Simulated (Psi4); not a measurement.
# BCl3 (boron trichloride) at B2PLYP/6-311+G(d,p) (density fitting for correlation)

What is the vertical ionisation energy of BCl3 (boron trichloride) at B2PLYP/6-311+G** (density fitting for correlation)? 

The results are computed with Psi4 1.11.

### Step 1. Starting point

BCl3: 4 atoms, total charge 0, spin state singlet. SMILES: `ClB(Cl)Cl`. The coordinates come from a PBE0-D4/def2-TZVP relaxation.

Bond lengths: Cl1–B2 1.737 Å, B2–Cl3 1.737 Å, B2–Cl4 1.737 Å. Angles: Cl1–B2–Cl3 120.0°, Cl1–B2–Cl4 120.0°, Cl3–B2–Cl4 120.0°.

### Step 2. The energy at B2PLYP/6-311+G(d,p) (density fitting for correlation)

bcl3.xyz reads:

```xyz
4
BCl3
Cl    -0.257920     0.516440     1.638340
B      0.000000     0.000000    -0.000010
Cl     0.942010    -1.423060    -0.324000
Cl    -0.684100     0.906610    -1.314320
```

run.py reads:

```python
import numpy as np
from ase.calculators.psi4 import Psi4
from ase.io import read

mol = read('bcl3.xyz')
calc = Psi4(atoms=mol, method='b2plyp', basis='6-311+G**', memory='2200MB', num_threads=1, charge=0, multiplicity=1, label='bcl3')
calc.psi4.set_options({'puream': True, 'e_convergence': 1e-09, 'd_convergence': 1e-08, 'scf_type': 'pk', 'dft_radial_points': 99, 'dft_spherical_points': 590, 'num_frozen_docc': 16})
mol.calc = calc

print(f'energy: {mol.get_potential_energy():.6f} eV')
```

Run with:

```console
$ python run.py
```

bcl3.dat:

```text
[...]
  Running in c1 symmetry.
[...]
  Nuclear repulsion =  230.173161754506793
[...]
  Multiplicity = 1
[...]
  Nalpha       = 28
  Nbeta        = 28
[...]
    Number of basis functions: 112
[...]
   @RKS iter   1: -1404.94890500914289   -8.05916e-02   2.69263e-03 ADIIS/DIIS
[...]
   @RKS iter   9: -1404.98163841329756    1.59162e-12   1.91588e-09 DIIS
[...]
    Orbital Energies [Eh]
    ---------------------
    Doubly Occupied:
       1A   -102.950928     2A   -102.950925     3A   -102.950923
       4A     -9.948129     5A     -9.948126     6A     -9.948092
       7A     -7.588238     8A     -7.588235     9A     -7.588233
      10A     -7.584114    11A     -7.584111    12A     -7.584109
      13A     -7.582819    14A     -7.582816    15A     -7.582814
      16A     -7.270278    17A     -1.023932    18A     -0.968553
      19A     -0.968548    20A     -0.610902    21A     -0.529627
      22A     -0.529624    23A     -0.478546    24A     -0.417433
      25A     -0.417431    26A     -0.409189    27A     -0.409185
      28A     -0.381924
[...]
  @RKS Final Energy: -1404.98163841329756
   => Energetics <=
    Nuclear Repulsion Energy =            230.1731617545067934
    One-Electron Energy =               -2397.3479161099571684
    Two-Electron Energy =                 804.5436193280112320
    DFT Exchange-Correlation Energy =     -42.3505033858587439
    Empirical Dispersion Energy =           0.0000000000000000
    VV10 Nonlocal Energy =                  0.0000000000000000
    Total Energy =                      -1404.9816384132977873
[...]
 Multipole Moments:
 ------------------------------------------------------------------------------------
     Multipole            Electronic (a.u.)      Nuclear  (a.u.)        Total (a.u.)
 ------------------------------------------------------------------------------------
 L = 1.  Multiply by 2.5417464519 to convert [e a0] to [Debye]
 Dipole X            :         -0.0000200           -0.0000020           -0.0000220
 Dipole Y            :          0.0000362           -0.0000020            0.0000342
 Dipole Z            :         -0.0000592            0.0000100           -0.0000492
 Magnitude           :                                                    0.0000638
[...]
```

The script printed:

```text
energy: -38236.026149 eV
```

It took 17 s on 1 thread of AMD EPYC 7R43 (Zen 3), shared host; peak memory 0.78 GiB.

### Step 3. The doublet cation

input.dat reads:

```
memory 2200 MB

molecule system {
  1 2
  Cl    -0.257920     0.516440     1.638340
  B      0.000000     0.000000    -0.000010
  Cl     0.942010    -1.423060    -0.324000
  Cl    -0.684100     0.906610    -1.314320
  symmetry c1
  no_reorient
  no_com
}

set globals {
  basis 6-311+G**
  reference uks
  puream true
  e_convergence 1e-09
  d_convergence 1e-08
  scf_type pk
  dft_radial_points 99
  dft_spherical_points 590
  num_frozen_docc 16
  maxiter 100
}

energy("b2plyp")
print_variables()
```

Run with:

```console
$ psi4 input.dat output.dat -n 1
```

output.dat:

```text
[...]
  Running in c1 symmetry.
[...]
  Nuclear repulsion =  230.173161754506793
[...]
  Multiplicity = 2
[...]
  Nalpha       = 28
  Nbeta        = 27
[...]
    Number of basis functions: 112
[...]
   @UKS iter   1: -1404.54564153202477    3.22672e-01   1.66467e-03 DIIS/ADIIS
[...]
   @UKS iter  11: -1404.55761716915936   -2.02363e-11   9.76897e-09 DIIS
[...]
   @S^2 Observed:                7.597008713E-01
[...]
    Orbital Energies [Eh]
    ---------------------
    Alpha Occupied:
       1A   -103.219395     2A   -103.219383     3A   -103.219376
       4A    -10.213095     5A    -10.213084     6A    -10.213054
       7A     -7.855456     8A     -7.855443     9A     -7.855435
      10A     -7.851073    11A     -7.851061    12A     -7.851055
      13A     -7.846584    14A     -7.846573    15A     -7.846566
      16A     -7.505586    17A     -1.276872    18A     -1.224707
      19A     -1.224699    20A     -0.851262    21A     -0.774389
      22A     -0.774388    23A     -0.713634    24A     -0.675366
      25A     -0.675358    26A     -0.649023    27A     -0.648639
      28A     -0.648631
    Alpha Virtual:
[...]
  @UKS Final Energy: -1404.55761716915936
   => Energetics <=
    Nuclear Repulsion Energy =            230.1731617545067934
    One-Electron Energy =               -2383.1885806689770106
    Two-Electron Energy =                 790.6303642807292817
    DFT Exchange-Correlation Energy =     -42.1725625354184714
    Empirical Dispersion Energy =           0.0000000000000000
    VV10 Nonlocal Energy =                  0.0000000000000000
    Total Energy =                      -1404.5576171691591298
[...]
 Multipole Moments:
 ------------------------------------------------------------------------------------
     Multipole            Electronic (a.u.)      Nuclear  (a.u.)        Total (a.u.)
 ------------------------------------------------------------------------------------
 L = 1.  Multiply by 2.5417464519 to convert [e a0] to [Debye]
 Dipole X            :          0.0003212           -0.0003213           -0.0000000
 Dipole Y            :          0.0003241           -0.0003213            0.0000029
 Dipole Z            :         -0.0003950            0.0005480            0.0001530
 Magnitude           :                                                    0.0001530
[...]
```

It took 26 s on 1 thread of AMD EPYC 7R43 (Zen 3), shared host; peak memory 0.77 GiB.

### Step 4. Outcome

At B2PLYP/6-311+G** (density fitting for correlation), 16 core orbitals frozen:

| quantity | value |
| --- | --- |
| singlet BCl3: total energy | -1405.14806 Eh |
| singlet BCl3: HOMO energy (SCF part's orbitals) | -10.39 eV |
| singlet BCl3: LUMO energy (SCF part's orbitals) | -0.34 eV |
| singlet BCl3: HOMO–LUMO gap (SCF part's orbitals) | 10.05 eV |
| doublet cation: total energy | -1404.73093 Eh |
| doublet cation: HOMO energy (SCF part's orbitals) (highest over α and β) | -16.49 eV |
| doublet cation: LUMO energy (SCF part's orbitals) (lowest over α and β) | -12.70 eV |
| doublet cation: ⟨S²⟩ | 0.760 |
| vertical ionisation energy (to the doublet cation) | 11.351 eV |

In words: Removing an electron at fixed nuclei costs 11.35 eV (1095 kJ/mol). −ε(HOMO) before ionisation, 10.39 eV, is 0.96 eV below this ionisation energy.
